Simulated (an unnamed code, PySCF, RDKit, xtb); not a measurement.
# Solving CH5AlBF, step by step, part 2 of 2

Only the formula CH5AlBF is given. Aim: find the structure of lowest free energy at 400 K, then its properties.

xtb, the unnamed code and PySCF; isolated molecules.

## 11. c738a at CCSD(T)/def2-TZVP

input.yaml reads:

```yaml
basis:
  gaussian: {orbitals: def2-TZVP}
crystal:
  periodic: [false, false, false]
  atoms:
    - {symbol: C, position_ang: [-1.222154, -0.347868, -1.125858]}
    - {symbol: Al, position_ang: [1.158404, 0.585839, 0.974980]}
    - {symbol: B, position_ang: [0.019683, -0.741990, -0.242380]}
    - {symbol: F, position_ang: [2.487157, 0.456111, 1.992165]}
    - {symbol: H, position_ang: [-2.069911, 0.038991, -0.548646]}
    - {symbol: H, position_ang: [-0.988533, 0.369127, -1.921388]}
    - {symbol: H, position_ang: [-1.575536, -1.264999, -1.624824]}
    - {symbol: H, position_ang: [1.105867, -0.977144, -0.754505]}
    - {symbol: H, position_ang: [-0.124958, -1.352385, 0.808330]}
correlation: {method: ccsd_t, frozen_orbitals: {C: 1, B: 1, F: 1, Al: 5, H: 0}}
```

On the command line:

```console
dft run input.yaml --threads 2 --pin off --max-ram 4350MiB --events-out events.jsonl --progress --plain --runs-dir runs
```

The log of the run, shortened:

```text
Warning: RAYON_NUM_THREADS=2 ignored (pool sized by the plan → 2); use --threads N
Functional definition: HF
  name "HF"
[...]
1069 factors; integrals over basis functions are off by at most 9.8e-4 eV
[...]
mean field -11073.02461705 eV, -406.9261491110 hartree, gradient 9.7e-6 eV, S^2 0.000000; 0 other end points of the search recorded, 0 dependent functions left out; unrestricted orbitals would lower it
8 core orbitals not correlated: weight in the atoms' cores, before any rotation towards them, 1.000 or more for the frozen orbitals, at most 0.000 for the correlated occupied ones
reference -11073.02461705 eV, -406.9261491110 hartree; 11, 11 occupied and 141, 141 virtual orbitals, 1069 factors
second order -16.63079398 eV of doubles, -0.00000000 eV of singles
cycle   1  -17.10628983 eV  change   -4.8e-1 eV  update   1.0e-1
[...]
cycle  10  -17.64054717 eV  change   -6.0e-6 eV  update   1.8e-5
perturbative correction -0.62993979 eV, -0.0231498602 hartree
Total energy: -11091.29510401 eV, -407.5975771224 hartree
```

Run time: 23 s. Hardware: 2 threads of Arm Neoverse V2, shared host; peak memory 1.2 GiB.

For c738a the log finds that unrestricted Hartree-Fock orbitals lie lower, a sign to watch the closed-shell reference there.

## 12. Putting it together

Energies in kcal/mol from c105ar; G adds the thermal terms to the CCSD(T)/def2-TZVP energy.

| label | SMILES | spin | PBE0-D3(BJ)/pcseg-1 | HF/def2-TZVP | MP2/def2-TZVP | CCSD(T)/def2-TZVP | G | share at equilibrium | T1 |
| --- | --- | --- | --- | --- | --- | --- | --- | --- | --- |
| c105ar | B[CH2][AlH][F] | singlet | 0.0 | 0.0 | 0.0 | 0.0 | 0.0 | 100.0 % | 0.013 |
| c182a | FB[CH2][AlH2] | singlet | 7.9 | 9.8 | 13.2 | 12.0 | 10.8 | < 0.1 % | 0.012 |
| c738a | C[BH2-][Al+][F] | singlet | 7.0 | 23.7 | 14.0 | 12.0 | 14.2 | < 0.1 % | 0.015 |

Lowest found: c105ar, `B[CH2][AlH][F]`, a singlet of point group C1. Bond lengths: C1–Al2 1.965 Å, C1–B3 1.519 Å, Al2–F4 1.674 Å, B3–H5 1.206 Å, B3–H6 1.204 Å, C1–H7 1.099 Å, C1–H8 1.101 Å, Al2–H9 1.577 Å. Some angles: C1–Al2–F4 117.4°, Al2–C1–B3 104.9°, C1–Al2–H9 125.1°, F4–Al2–H9 117.4°, Al2–C1–H7 103.3°, Al2–C1–H8 101.7°, B3–C1–H7 116.2°, B3–C1–H8 115.8°, C1–B3–H5 120.5°, C1–B3–H6 120.7°.

```xyz
9

C    -0.0800   -0.5100   -1.0578
Al    0.9600   -0.6038    0.6064
B    -1.4398    0.0227   -0.6382
F     1.8430    0.7505    1.0399
H    -2.2931   -0.7273   -0.2348
H    -1.6570    1.2066   -0.6212
H     0.5235    0.1504   -1.6968
H    -0.0586   -1.5578   -1.3944
H     1.0942   -1.8820    1.5209
```

## 13. Density, orbitals and dipole (PBE0/def2-TZVPD)

input.yaml reads:

```yaml
crystal:
  periodic: [false, false, false]
  atoms:
    - {symbol: C, position_ang: [-0.080050, -0.510029, -1.057767]}
    - {symbol: Al, position_ang: [0.960026, -0.603830, 0.606405]}
    - {symbol: B, position_ang: [-1.439761, 0.022661, -0.638230]}
    - {symbol: F, position_ang: [1.842993, 0.750459, 1.039943]}
    - {symbol: H, position_ang: [-2.293103, -0.727345, -0.234813]}
    - {symbol: H, position_ang: [-1.656969, 1.206606, -0.621151]}
    - {symbol: H, position_ang: [0.523533, 0.150360, -1.696791]}
    - {symbol: H, position_ang: [-0.058582, -1.557793, -1.394420]}
    - {symbol: H, position_ang: [1.094213, -1.881987, 1.520931]}
basis:
  gaussian:
    orbitals: def2-TZVPD
hamiltonian:
  xc: {name: PBE0}
output: {forces: true, orbitals: {seedname: orbitals}}
```

On the command line:

```console
dft run input.yaml --threads 2 --pin off --max-ram 4350MiB --events-out events.jsonl --progress --plain --runs-dir runs
```

The log of the run, shortened:

```text
Warning: RAYON_NUM_THREADS=2 ignored (pool sized by the plan → 2); use --threads N
Functional definition: PBE0
  name "PBE0"
[...]
1085 factors; their error is unknown
[...]
mean field -11104.23214330 eV, -408.0730045475 hartree, gradient 1.7e-5 eV, S^2 0.000000; 0 other end points of the search recorded, 0 dependent functions left out
[...]
reference -11104.23218758 eV, -408.0730061746 hartree; 19, 19 occupied and 183, 183 virtual orbitals, 1085 factors
[...]
Atom 4 at    -2.293103    -0.727345    -0.234813 Å, force     0.086094     0.080927    -0.036395 eV/Å
Atom 5 at    -1.656969     1.206606    -0.621151 Å, force     0.018748    -0.123929     0.004717 eV/Å
Atom 6 at     0.523533     0.150360    -1.696791 Å, force    -0.063913    -0.103197     0.118968 eV/Å
Atom 7 at    -0.058582    -1.557793    -1.394420 Å, force     0.014057     0.145051     0.072622 eV/Å
Atom 8 at     1.094213    -1.881987     1.520931 Å, force    -0.000000     0.050973    -0.034908 eV/Å
Dipole moment:     0.024393    -0.327364    -0.197658 e Å
```

It took 4.5 s on 2 threads of Arm Neoverse V2, shared host.

## 14. Frequencies after a tight-binding relaxation (GFN2-xTB)

start.xyz reads:

```xyz
9
c105ar
C     -0.080050    -0.510029    -1.057767
Al     0.960026    -0.603830     0.606405
B     -1.439761     0.022661    -0.638230
F      1.842993     0.750459     1.039943
H     -2.293103    -0.727345    -0.234813
H     -1.656969     1.206606    -0.621151
H      0.523533     0.150360    -1.696791
H     -0.058582    -1.557793    -1.394420
H      1.094213    -1.881987     1.520931
```

On the command line:

```console
xtb start.xyz --gfn 2 --ohess tight
```

The log of the run, shortened:

```text
[...]
         ::                     SUMMARY                     ::
         :::::::::::::::::::::::::::::::::::::::::::::::::::::
         :: total energy             -11.796579288840 Eh    ::
         :: gradient norm              0.000135601709 Eh/a0 ::
         :: HOMO-LUMO gap              3.881420088847 eV    ::
         ::.................................................::
         :: SCC energy               -11.898668650032 Eh    ::
         :: -> isotropic ES            0.058179463179 Eh    ::
         :: -> anisotropic ES          0.004585559015 Eh    ::
         :: -> anisotropic XC         -0.002081626417 Eh    ::
         :: -> dispersion             -0.003852320536 Eh    ::
         :: repulsion energy           0.102089361191 Eh    ::
         :: add. restraining           0.000000000000 Eh    ::
         :: total charge              -0.000000000000 e     ::
         :::::::::::::::::::::::::::::::::::::::::::::::::::::
[...]
          | TOTAL ENERGY              -11.796579288840 Eh   |
          | TOTAL ENTHALPY            -11.735137517059 Eh   |
          | TOTAL FREE ENERGY         -11.772605460918 Eh   |
          | GRADIENT NORM               0.000135528701 Eh/α |
[...]
```

## 15. Electronic excitations (TD-B3LYP/def2-SVPD)

An in-house driver calls PySCF's response routines at TD-B3LYP/def2-SVPD; it has no typed input.

The log of the run:

```text
coarse grid: 7984 points
cycle   1  E = -407.9762021475  dE = -1.804e-02  |g| = 6.855e-01  |ddm| = 3.402e+00
cycle   2  E = -407.7927699609  dE =  1.834e-01  |g| = 1.241e+00  |ddm| = 1.552e+00
cycle   3  E = -408.0729731355  dE = -2.802e-01  |g| = 1.232e-01  |ddm| = 9.057e-01
cycle   4  E = -408.0761351384  dE = -3.162e-03  |g| = 4.429e-02  |ddm| = 1.598e-01
cycle   5  E = -408.0766241608  dE = -4.890e-04  |g| = 8.126e-03  |ddm| = 5.025e-02
cycle   6  E = -408.0766454373  dE = -2.128e-05  |g| = 2.223e-03  |ddm| = 1.466e-02
cycle   7  E = -408.0766470015  dE = -1.564e-06  |g| = 2.925e-04  |ddm| = 3.763e-03
final grid: 72776 points
cycle   8  E = -408.1359167898  dE = -1.479e-05  |g| = 3.859e-03  |ddm| = 3.298e-02
cycle   9  E = -408.1359124620  dE =  4.328e-06  |g| = 5.795e-03  |ddm| = 8.866e-03
cycle  10  E = -408.1359205320  dE = -8.070e-06  |g| = 4.425e-04  |ddm| = 5.102e-03
cycle  11  E = -408.1359205643  dE = -3.235e-08  |g| = 1.492e-04  |ddm| = 4.470e-04
cycle  12  E = -408.1359205684  dE = -4.067e-09  |g| = 2.707e-05  |ddm| = 1.455e-04
cycle  13  E = -408.1359205686  dE = -1.894e-10  |g| = 8.671e-06  |ddm| = 4.835e-05
converged SCF energy = -408.1359205686

Static polarisability (au): isotropic 53.239, principal 47.977 49.822 61.918

Singlet excitations
state   eV       nm        f      main configurations
  1   5.3368    232.3   0.02169   H->L 0.97
  2   5.5999    221.4   0.00015   H-1->L 0.97
  3   6.4800    191.3   0.00490   H-2->L 0.85
  4   6.9756    177.7   0.01491   H->L+1 0.74, H-2->L 0.11, H->L+2 0.09
  5   7.2484    171.1   0.13752   H->L+2 0.74, H->L+1 0.08
  6   7.3500    168.7   0.02678   H-1->L+1 0.40, H-1->L+2 0.32, H-3->L 0.12
  7   7.4890    165.6   0.11817   H-3->L 0.75, H-1->L+2 0.11
  8   7.6288    162.5   0.00159   H-1->L+2 0.49, H-1->L+1 0.48

Triplet excitations (Tamm-Dancoff, eV): 4.6490 5.1357 5.9858
```

The roots found:

| excited state | energy (eV) | strength |
| --- | --- | --- |
| 1 | 5.337 | 0.0217 |
| 2 | 5.600 | 0.0001 |
| 3 | 6.480 | 0.0049 |
| 4 | 6.976 | 0.0149 |
| 5 | 7.248 | 0.1375 |
| 6 | 7.350 | 0.0268 |
| 7 | 7.489 | 0.1182 |
| 8 | 7.629 | 0.0016 |

## 16. NMR shieldings (GIAO PBE0/pcSseg-1)

An in-house driver calls PySCF's response routines at GIAO PBE0/pcSseg-1; it has no typed input.

The log of the run:

```text
coarse grid: 7984 points
cycle   1  E = -407.8517291770  dE =  1.250e-03  |g| = 6.819e-01  |ddm| = 2.519e+00
cycle   2  E = -407.7335443703  dE =  1.182e-01  |g| = 1.114e+00  |ddm| = 1.197e+00
cycle   3  E = -407.9401680271  dE = -2.066e-01  |g| = 9.489e-02  |ddm| = 7.559e-01
cycle   4  E = -407.9419447053  dE = -1.777e-03  |g| = 3.546e-02  |ddm| = 9.485e-02
cycle   5  E = -407.9422424414  dE = -2.977e-04  |g| = 6.931e-03  |ddm| = 3.137e-02
cycle   6  E = -407.9422563534  dE = -1.391e-05  |g| = 1.641e-03  |ddm| = 8.328e-03
cycle   7  E = -407.9422571029  dE = -7.495e-07  |g| = 2.411e-04  |ddm| = 1.668e-03
final grid: 72776 points
cycle   8  E = -407.9700431086  dE = -1.757e-05  |g| = 5.061e-03  |ddm| = 1.284e-02
cycle   9  E = -407.9700398020  dE =  3.307e-06  |g| = 6.187e-03  |ddm| = 9.148e-03
cycle  10  E = -407.9700501597  dE = -1.036e-05  |g| = 4.021e-04  |ddm| = 4.916e-03
cycle  11  E = -407.9700501986  dE = -3.890e-08  |g| = 1.169e-04  |ddm| = 4.028e-04
cycle  12  E = -407.9700502016  dE = -3.024e-09  |g| = 4.355e-05  |ddm| = 1.086e-04
cycle  13  E = -407.9700502019  dE = -2.527e-10  |g| = 1.373e-05  |ddm| = 3.216e-05
converged SCF energy = -407.9700502019

GIAO shielding tensors (ppm)
atom      isotropic    diamagn.    paramagn.     s11        s22        s33       span
  0 C      133.700     257.588    -123.888     49.576    149.854    201.669    152.093
  1 Al     368.833     794.341    -425.509    270.163    350.972    485.363    215.200
  2 B       26.246     193.538    -167.292    -52.790     -3.661    135.189    187.979
  3 F      287.868     469.832    -181.963    158.716    346.375    358.515    199.798
  4 H       24.103      29.280      -5.176     17.908     26.730     27.672      9.764
  5 H       24.128      29.449      -5.322     17.929     26.422     28.032     10.103
  6 H       28.215      31.005      -2.790     25.943     26.446     32.257      6.314
  7 H       28.522      30.191      -1.669     26.141     27.443     31.983      5.842
  8 H       26.473      28.070      -1.597     23.029     24.191     32.199      9.170
```

Isotropic shieldings, averaged over atoms that the bond graph makes equivalent (absolute, not shifts):

| atoms | shielding (ppm) |
| --- | --- |
| C1 | 133.7 |
| Al2 | 368.8 |
| B3 | 26.2 |
| F4 | 287.9 |
| H5, H6 | 24.12 |
| H7, H8 | 28.37 |
| H9 | 26.47 |

## 17. The cation at the same geometry (PBE0/def2-TZVPD)

input.yaml: that of step 13 with these lines changed.

```diff
@@ -16,3 +16,6 @@
 hamiltonian:
-  xc: {name: PBE0}
-output: {forces: true, orbitals: {seedname: orbitals}}
+  xc: pbe0
+magnetization:
+  spin_polarized: true
+  initial_magnetization: 1
+total_charge: 1
```

On the command line:

```console
dft run input.yaml --threads 2 --pin off --max-ram 4350MiB --events-out events.jsonl --progress --plain --runs-dir runs
```

The log of the run, shortened:

```text
Warning: RAYON_NUM_THREADS=2 ignored (pool sized by the plan → 2); use --threads N
Functional definition: PBE0
  name "PBE0"
[...]
1085 factors; their error is unknown
[...]
mean field -11093.52857027 eV, -407.6796554937 hartree, gradient 1.6e-5 eV, S^2 0.764341; 2 other end points of the search recorded, 0 dependent functions left out
reference -11093.52860924 eV, -407.6796569258 hartree; 19, 18 occupied and 183, 184 virtual orbitals, 1085 factors
Total energy: -11093.52860924 eV, -407.6796569258 hartree
```

Wall time 9.3 s (2 threads of Arm Neoverse V2, shared host).

Difference from the parent: 10.70 eV.

## 18. The anion at the same geometry (PBE0/def2-TZVPD)

input.yaml reads:

```yaml
crystal:
  periodic: [false, false, false]
  atoms:
    - symbol: C
      position_ang: [-0.080050, -0.510029, -1.057767]
    - symbol: Al
      position_ang: [0.960026, -0.603830, 0.606405]
    - symbol: B
      position_ang: [-1.439761, 0.022661, -0.638230]
    - symbol: F
      position_ang: [1.842993, 0.750459, 1.039943]
    - symbol: H
      position_ang: [-2.293103, -0.727345, -0.234813]
    - symbol: H
      position_ang: [-1.656969, 1.206606, -0.621151]
    - symbol: H
      position_ang: [0.523533, 0.150360, -1.696791]
    - symbol: H
      position_ang: [-0.058582, -1.557793, -1.394420]
    - symbol: H
      position_ang: [1.094213, -1.881987, 1.520931]
basis:
  gaussian:
    orbitals: def2-TZVPD
total_charge: -1
magnetization:
  spin_polarized: true
  initial_magnetization: 1
hamiltonian:
  xc: {name: PBE0}
scf:
  lower_state_search: off
```

On the command line:

```console
dft run input.yaml --threads 2 --pin off --max-ram 4350MiB --events-out events.jsonl --progress --plain --runs-dir runs
```

The log of the run, shortened:

```text
Warning: RAYON_NUM_THREADS=2 ignored (pool sized by the plan → 2); use --threads N
Functional definition: PBE0
  name "PBE0"
[...]
1085 factors; their error is unknown
[...]
mean field -11104.53962517 eV, -408.0843042978 hartree, gradient 5.7e-6 eV, S^2 0.756548; 0 other end points of the search recorded, 0 dependent functions left out
reference -11104.53967993 eV, -408.0843063101 hartree; 20, 19 occupied and 182, 183 virtual orbitals, 1085 factors
Total energy: -11104.53967993 eV, -408.0843063101 hartree
Checks for a lower state left out: stability, starts, cluster_reference, orbital_swaps, neighbouring_geometries, increment
```

Run time: 4.2 s. Hardware: 2 threads of Arm Neoverse V2, shared host.

Parent less the species with the added electron: 0.31 eV.

## 19. The triplet at the same geometry (PBE0/def2-TZVPD)

input.yaml: that of step 18 with these lines changed.

```diff
@@ -22,11 +22,4 @@
 basis:
-  gaussian:
-    orbitals: def2-TZVPD
-total_charge: -1
-magnetization:
-  spin_polarized: true
-  initial_magnetization: 1
-hamiltonian:
-  xc: {name: PBE0}
-scf:
-  lower_state_search: off
+  gaussian: {orbitals: def2-TZVPD}
+magnetization: {spin_polarized: true, initial_magnetization: 2}
+hamiltonian: {xc: {name: PBE0}}
```

On the command line:

```console
dft run input.yaml --threads 2 --pin off --max-ram 4350MiB --events-out events.jsonl --progress --plain --runs-dir runs
```

The log of the run, shortened:

```text
Warning: RAYON_NUM_THREADS=2 ignored (pool sized by the plan → 2); use --threads N
Functional definition: PBE0
  name "PBE0"
[...]
1085 factors; their error is unknown
[...]
mean field -11099.58106991 eV, -407.9020807531 hartree, gradient 2.4e-5 eV, S^2 2.006610; 4 other end points of the search recorded, 0 dependent functions left out
reference -11099.58111441 eV, -407.9020823884 hartree; 20, 18 occupied and 182, 184 virtual orbitals, 1085 factors
Total energy: -11099.58111441 eV, -407.9020823884 hartree
```

Wall time 11 s (2 threads of Arm Neoverse V2, shared host).

It lies 4.65 eV above the singlet.

## 20. Stability of the closed-shell solution (PBE0/def2-SVP)

start.xyz: that of step 14 with these lines changed.

```diff
@@ -1,3 +1,3 @@
 9
-c105ar
+CH5AlBF
 C     -0.080050    -0.510029    -1.057767
```

input.py reads:

```python
from pyscf import gto, dft

mol = gto.M(
    atom='start.xyz',
    charge=0,
    verbose=3,
    max_memory=3100,
    basis='def2-svp',
)

ks = dft.RKS(mol, xc='pbe0')
ks = ks.density_fit(auxbasis='def2-universal-jkfit')
ks.grids.level = 3
ks.max_cycle = 100
ks.kernel()
if not ks.converged:
    ks = ks.newton().run(ks.mo_coeff, ks.mo_occ)

energy = ks.e_tot
print('Final energy', energy)
mo_i, mo_e, stable_i, stable_e = ks.stability(internal=True, external=True, return_status=True)
print('stable: internal', stable_i, 'external', stable_e)
```

On the command line:

```console
OMP_NUM_THREADS=2 python input.py
```

The log of the run:

```text
converged SCF energy = -407.788762099325
Final energy -407.78876209932497
<class 'pyscf.df.df_jk.DFRKS'> wavefunction is stable in the internal stability analysis
<class 'pyscf.df.df_jk.DFRKS'> wavefunction is stable in the real -> complex stability analysis
<class 'pyscf.df.df_jk.DFRKS'> wavefunction is stable in the RHF/RKS -> UHF/UKS stability analysis
stable: internal True external True
```

## 21. Outcome

What follows sums up all 2 parts.

```
                                                      quantity                                                                                value
                                        lowest structure found                                                          B[CH2][AlH][F], singlet, C1
                                                 next finalist                                    FB[CH2][AlH2], singlet, 10.8 kcal/mol higher in G
                     share at equilibrium, among the finalists                                                                              100.0 %
                                                        funnel  51 starts, 30 minima at GFN2-xTB, 11 screening runs, 1 rescued, 4 relaxed, 3 ranked
harmonic wavenumbers, lowest and highest (PBE0-D3(BJ)/pcseg-1)                                                                     42 and 3144 cm⁻¹
                           rotational constants, same geometry                                                          0.4138, 0.1096, 0.1007 cm⁻¹
                               dipole moment (PBE0/def2-TZVPD)                                                                               1.84 D
                                 HOMO energy (PBE0/def2-TZVPD)                                                                             -8.61 eV
                                 LUMO energy (PBE0/def2-TZVPD)                                                                             -1.89 eV
                               HOMO–LUMO gap (PBE0/def2-TZVPD)                                                                              6.72 eV
                        lowest excitation (TD-B3LYP/def2-SVPD)                                                                  5.34 eV (f = 0.022)
                  strongest of the states computed, same level                                                                  7.25 eV (f = 0.138)
           lowest triplet excitation, same level, Tamm-Dancoff                                                                              4.65 eV
                                    vertical ionisation energy                                                                             10.70 eV
                                    vertical electron affinity                                                                              0.31 eV
                                 vertical triplet less singlet                                                                             +4.65 eV
```

**Reading.** The lowest structure found is `B[CH2][AlH][F]`. Among the finalists first place is clear (10.8 kcal/mol); structures outside the list aren't covered. PBE0-D3(BJ)/pcseg-1, HF/def2-TZVP and MP2/def2-TZVP already put its bonding pattern lowest among the structures in one piece. One minimum inside the window was never screened. The search is not exhaustive (a finite list of starts, one conformer a finalist), so a lower isomer can't be ruled out. Patterns outside the rules of the enumeration were met only by chance. The lowest isomer need not be the one that is made and kept in a bottle, which depends on barriers.
